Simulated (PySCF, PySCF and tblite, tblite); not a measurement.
# C₃H₁₀BN: a path driven as rotation about a bond, and NMR exchange

Aim: the barrier and rate of rotation about a bond in C₃H₁₀BN (`CBN(C)C`), and what it does to NMR lines.

Computed with tblite 0.8.0 (tight binding) and PySCF 2.14.0 (DFT, with response routines of our own); each step states its level. Atoms count from 0 throughout.

## 1. The starting structure

15 atoms, charge 0, multiplicity 1; geometry from: force field or distance geometry start.

Bonds of the start (Å): B1–H8 1.17, B1–N2 1.53, C0–B1 1.60, C0–H5 1.10, C0–H6 1.11, C0–H7 1.11, C3–H10 1.11, C3–H11 1.12, C3–H9 1.12, C4–H12 1.11, C4–H13 1.11, C4–H14 1.11, N2–C3 1.47, N2–C4 1.47.

## 2. GFN2-xTB relaxation, start minimum

What the job is given:

```
{"job": {"xc": "GFN2-xTB", "basis": "xTB", "kind": "relax"}, "charge": 0, "multiplicity": 1}
C      2.265700    -0.075800    -0.145900
B      0.787500     0.535000    -0.081100
N     -0.407500    -0.413400     0.042700
C     -1.146100    -0.125500     1.276300
C     -1.301600    -0.218000    -1.111000
H      2.454100    -0.666400     0.768200
H      2.343200    -0.725300    -1.039800
H      3.002900     0.755300    -0.217000
H      0.642800     1.699900    -0.100900
H     -0.488900    -0.302000     2.168500
H     -1.535000     0.909900     1.310300
H     -2.006700    -0.835800     1.387200
H     -2.165900    -0.916100    -1.049500
H     -1.687900     0.825000    -1.170300
H     -0.760800    -0.438800    -2.059600
```

The run is started by

```sh
$ OMP_NUM_THREADS=1 python ens_run.py task.json out
```

This one command runs the whole study; its stages follow in the order run.

The program printed:

```text
step      E/eV     max force
  0    -425.96205    1.189
  1    -426.05688    0.587
  2    -426.10446    0.452
  3    -426.11619    0.281
  4    -426.12478    0.183
  5    -426.12959    0.218
  6    -426.13511    0.235
  7    -426.13840    0.155
  8    -426.14026    0.141
  9    -426.14131    0.091
 10    -426.14219    0.106
 11    -426.14310    0.091
 12    -426.14432    0.112
 13    -426.14607    0.158
 14    -426.14853    0.190
 15    -426.15119    0.157
 16    -426.15311    0.097
 17    -426.15409    0.078
 18    -426.15464    0.070
 19    -426.15507    0.061
 20    -426.15535    0.033
 21    -426.15551    0.033
 22    -426.15562    0.027
 23    -426.15574    0.028
 24    -426.15584    0.025
 25    -426.15592    0.026
 26    -426.15599    0.022
 27    -426.15607    0.026
 28    -426.15617    0.025
 29    -426.15628    0.028
 30    -426.15641    0.032
 31    -426.15654    0.031
 32    -426.15668    0.030
 33    -426.15681    0.033
 34    -426.15692    0.029
 35    -426.15703    0.032
 36    -426.15717    0.032
 37    -426.15737    0.035
 38    -426.15759    0.040
 39    -426.15778    0.037
 40    -426.15794    0.040
 41    -426.15814    0.044
 42    -426.15845    0.050
 43    -426.15894    0.067
 44    -426.15955    0.070
 45    -426.16027    0.075
 46    -426.16122    0.099
 47    -426.16304    0.138
 48    -426.16341    0.309
 49    -426.17200    0.500
 50    -426.17738    0.673
 51    -426.20031    0.372
 52    -426.23771    0.379
 53    -426.28129    0.731
 54    -426.35230    1.195
 55    -426.44371    1.138
 56    -426.51662    1.402
 57    -426.45905    1.833
 58    -426.70508    0.864
 59    -426.74923    0.792
 60    -426.79811    0.570
 61    -426.84551    0.534
 62    -426.88402    0.571
 63    -426.92565    0.542
 64    -426.95633    0.525
 65    -426.98069    0.395
 66    -427.00925    0.353
 67    -427.02453    0.451
 68    -427.04260    0.432
 69    -427.06367    0.283
 70    -427.08943    0.353
 71    -427.11002    0.428
 72    -427.14761    0.474
 73    -427.17016    0.792
 74    -427.18937    0.374
 75    -427.20238    0.262
 76    -427.20959    0.209
 77    -427.21656    0.181
 78    -427.22129    0.137
 79    -427.22443    0.128
 80    -427.22649    0.106
 81    -427.22791    0.087
 82    -427.22922    0.084
 83    -427.23070    0.102
 84    -427.23228    0.103
 85    -427.23409    0.144
 86    -427.23649    0.187
 87    -427.24019    0.215
 88    -427.24568    0.204
 89    -427.25212    0.172
 90    -427.25804    0.191
 91    -427.26226    0.206
 92    -427.26578    0.217
 93    -427.27088    0.177
 94    -427.27719    0.169
 95    -427.28100    0.129
 96    -427.28450    0.171
 97    -427.28702    0.138
 98    -427.28892    0.109
 99    -427.29087    0.079
100    -427.29232    0.084
101    -427.29366    0.113
102    -427.29515    0.097
103    -427.29703    0.102
104    -427.29881    0.095
105    -427.29993    0.085
106    -427.30079    0.072
107    -427.30149    0.075
108    -427.30259    0.065
109    -427.30332    0.055
110    -427.30398    0.049
111    -427.30450    0.052
112    -427.30510    0.056
113    -427.30572    0.054
114    -427.30624    0.040
115    -427.30652    0.034
116    -427.30666    0.030
117    -427.30682    0.030
118    -427.30706    0.036
119    -427.30734    0.044
120    -427.30764    0.051
121    -427.30793    0.051
122    -427.30824    0.054
123    -427.30869    0.054
124    -427.30950    0.064
125    -427.31055    0.065
126    -427.31169    0.068
127    -427.31277    0.109
128    -427.31259    0.199
129    -427.31437    0.076
130    -427.31501    0.073
131    -427.31577    0.039
132    -427.31592    0.039
133    -427.31610    0.023
134    -427.31619    0.015
135    -427.31623    0.014
136    -427.31626    0.013
137    -427.31629    0.010
138    -427.31630    0.008
139    -427.31631    0.006
140    -427.31631    0.006
141    -427.31632    0.005
142    -427.31633    0.006
143    -427.31634    0.008
144    -427.31635    0.009
145    -427.31636    0.009
146    -427.31637    0.008
147    -427.31639    0.009
148    -427.31640    0.012
149    -427.31642    0.013
150    -427.31644    0.014
151    -427.31647    0.012
152    -427.31649    0.012
153    -427.31652    0.014
154    -427.31657    0.016
155    -427.31662    0.024
156    -427.31667    0.027
157    -427.31673    0.026
158    -427.31680    0.022
159    -427.31693    0.033
160    -427.31716    0.043
161    -427.31749    0.045
162    -427.31796    0.062
163    -427.31817    0.082
164    -427.31731    0.251
165    -427.31915    0.043
166    -427.31957    0.042
167    -427.31134    0.543
168    -427.32045    0.031
169    -427.32101    0.029
170    -427.31093    0.625
171    -427.32171    0.024
172    -427.32225    0.023
173    -427.31141    0.642
174    -427.32285    0.022
175    -427.32334    0.027
176    -427.31172    0.653
177    -427.32390    0.029
178    -427.32435    0.038
179    -427.31251    0.652
180    -427.32492    0.041
181    -427.32535    0.049
182    -427.31528    0.596
183    -427.32596    0.051
184    -427.32640    0.058
185    -427.32022    0.499
186    -427.32709    0.063
187    -427.32753    0.067
188    -427.32629    0.309
189    -427.32838    0.080
190    -427.32876    0.083
191    -427.32929    0.186
192    -427.32995    0.088
193    -427.33048    0.052
194    -427.33172    0.030
195    -427.33213    0.067
196    -427.33248    0.027
197    -427.33262    0.026
198    -427.33274    0.025
199    -427.33287    0.030
200    -427.33298    0.019
201    -427.33306    0.030
202    -427.33312    0.017
203    -427.33316    0.013
204    -427.33320    0.011
205    -427.33323    0.012
206    -427.33325    0.011
207    -427.33327    0.010
208    -427.33328    0.008
209    -427.33330    0.007
210    -427.33331    0.008
211    -427.33332    0.007
212    -427.33333    0.005
213    -427.33333    0.004
214    -427.33333    0.004
215    -427.33334    0.004
216    -427.33334    0.002
```

It took 0.75 s on 1 thread of Intel Xeon Platinum 8488C, shared host.

Relaxing gained 1.371 eV and moved the atoms by 0.94 Å on average (rms).

## 3. Relaxed scan, rotation

What the job is given:

```
{"job": {"xc": "GFN2-xTB", "basis": "xTB", "coordinate": [["t", [0, 1, 2, 3], 0.25], ["t", [0, 1, 2, 4], 0.25], ["t", [8, 1, 2, 3], 0.25], ["t", [8, 1, 2, 4], 0.25]], "kind": "drive"}, "charge": 0, "multiplicity": 1}
C      2.120956    -0.022523     0.264171
B      0.858411     0.124027    -0.691857
N     -0.435561     0.031396    -0.211501
C     -0.798223    -0.201148     1.167976
C     -1.609480     0.157616    -1.045085
H      2.142296    -0.991667     0.761522
H      3.057797     0.076650    -0.278191
H      2.125767     0.733608     1.048538
H      0.997051     0.316023    -1.843038
H      0.091850    -0.292341     1.781450
H     -1.406017     0.626529     1.548977
H     -1.385874    -1.120888     1.259704
H     -2.214917    -0.753878    -0.997929
H     -2.231723     0.994311    -0.709806
H     -1.316746     0.330275    -2.076843
```

The program printed:

```text
point  coordinate     E/eV
  0     14.100     -427.28209
  1     28.200     -427.13309
  2     42.500     -426.89491
  3     57.100     -426.58764
  4     72.700     -426.28808
  5     89.900     -426.15961
  6    106.600     -426.25566
  7    122.800     -426.60725
  8    137.400     -426.91084
  9    151.700     -427.13406
 10    165.800     -427.26526
 11    180.000     -427.31378
```

Wall time 2 s (1 thread of Intel Xeon Platinum 8488C, shared host).

The highest point is number 5, 25.9 kcal/mol above the first.

## 4. Nudged elastic band, leg 1

The job, as its differences from that of step 3:

```diff
@@ -1,2 +1,2 @@
-{"job": {"xc": "GFN2-xTB", "basis": "xTB", "coordinate": [["t", [0, 1, 2, 3], 0.25], ["t", [0, 1, 2, 4], 0.25], ["t", [8, 1, 2, 3], 0.25], ["t", [8, 1, 2, 4], 0.25]], "kind": "drive"}, "charge": 0, "multiplicity": 1}
+{"job": {"xc": "GFN2-xTB", "basis": "xTB", "kind": "neb"}, "charge": 0, "multiplicity": 1}
 C      2.120956    -0.022523     0.264171
```

The program printed:

```text
image   E - E0 / eV
  0       0.0000
  1       0.3591
  2       1.1761
  3       0.5904
  4       0.0344
  5       0.2323
  6       0.0000
```

Wall time 3.5 s (1 thread of Intel Xeon Platinum 8488C, shared host); peak memory 0.2 GiB.

The run did not converge, so its numbers are no properties of the molecule.

## 5. Saddle search, leg 1

What the job is given:

```
{"job": {"xc": "GFN2-xTB", "basis": "xTB", "kind": "saddle"}, "charge": 0, "multiplicity": 1}
C      2.200484    -0.192003    -0.127904
B      0.814478     0.543800    -0.109334
N     -0.411520    -0.246507     0.093479
C     -1.149985     0.063458     1.301046
C     -1.278997    -0.261318    -1.068553
H      2.237867    -1.056162     0.529729
H      2.348460    -0.576491    -1.138250
H      3.047193     0.454109     0.086854
H      0.741475     1.708546    -0.309653
H     -0.475892     0.027080     2.155553
H     -1.626321     1.058307     1.274779
H     -1.931479    -0.687613     1.441247
H     -2.067394    -1.002379    -0.915597
H     -1.752156     0.713925    -1.270613
H     -0.696213    -0.546754    -1.942783
```

The program printed:

```text
step      E/eV     max force
  0    -426.15961   0.0299
  1    -426.15953   0.1410
  2    -426.15983   0.0431
  3    -426.16005   0.0171
  4    -426.16008   0.0847
  5    -426.16018   0.0093
  6    -426.16032   0.0136
  7    -426.16042   0.0331
  8    -426.16038   0.0045
  9    -426.16045   0.0095
 10    -426.16052   0.0114
 11    -426.16058   0.0063
 12    -426.16065   0.0174
 13    -426.16071   0.0216
 14    -426.16077   0.0226
 15    -426.16082   0.0174
 16    -426.16087   0.0163
 17    -426.16089   0.0093
 18    -426.16091   0.0124
 19    -426.16092   0.0073
 20    -426.16093   0.0073
 21    -426.16093   0.0051
 22    -426.16094   0.0035
lowest wavenumbers (cm-1): -298.2 36.1 168.2 176.2 209.4 244.6
```

It took 2.6 s on 1 thread of Intel Xeon Platinum 8488C, shared host; peak memory 0.2 GiB.

Point group C1; 1 imaginary mode, 298i cm⁻¹, carried by H8, B1, C0. Steps downhill from it reached both ends.

## 6. Saddle search, other pyramid

What the job is given:

```
{"job": {"xc": "GFN2-xTB", "basis": "xTB", "kind": "saddle"}, "charge": 0, "multiplicity": 1}
C      2.202142    -0.202428    -0.143109
B      0.805509     0.515315    -0.138825
N     -0.421396    -0.266049     0.092098
C     -0.676677    -1.259690    -0.933090
C     -0.509316    -0.839607     1.421051
H      2.169943    -1.220081     0.234154
H      2.573015    -0.245547    -1.167911
H      2.950599     0.354819     0.417353
H      0.735612     1.681047    -0.337870
H     -0.645088    -0.779860    -1.909937
H      0.053549    -2.086013    -0.926773
H     -1.673453    -1.680042    -0.781390
H     -1.505486    -1.265734     1.560030
H      0.235704    -1.632591     1.600891
H     -0.360132    -0.053327     2.159244
```

The program printed:

```text
step      E/eV     max force
  0    -426.13415   0.2389
  1    -426.14534   0.1526
  2    -426.14857   0.0542
  3    -426.14870   0.1362
  4    -426.14913   0.0202
  5    -426.14918   0.0831
  6    -426.14929   0.0052
  7    -426.14941   0.0277
  8    -426.14935   0.0037
lowest wavenumbers (cm-1): -312.3 69.8 169.3 178.9 216.4 229.2
```

It took 2.1 s on 1 thread of Intel Xeon Platinum 8488C, shared host; peak memory 0.2 GiB.

Point group C1; 1 imaginary mode, 312i cm⁻¹, carried by H8, C0, B1. Steps downhill from it reached both ends.

[end of part 1 of 2]
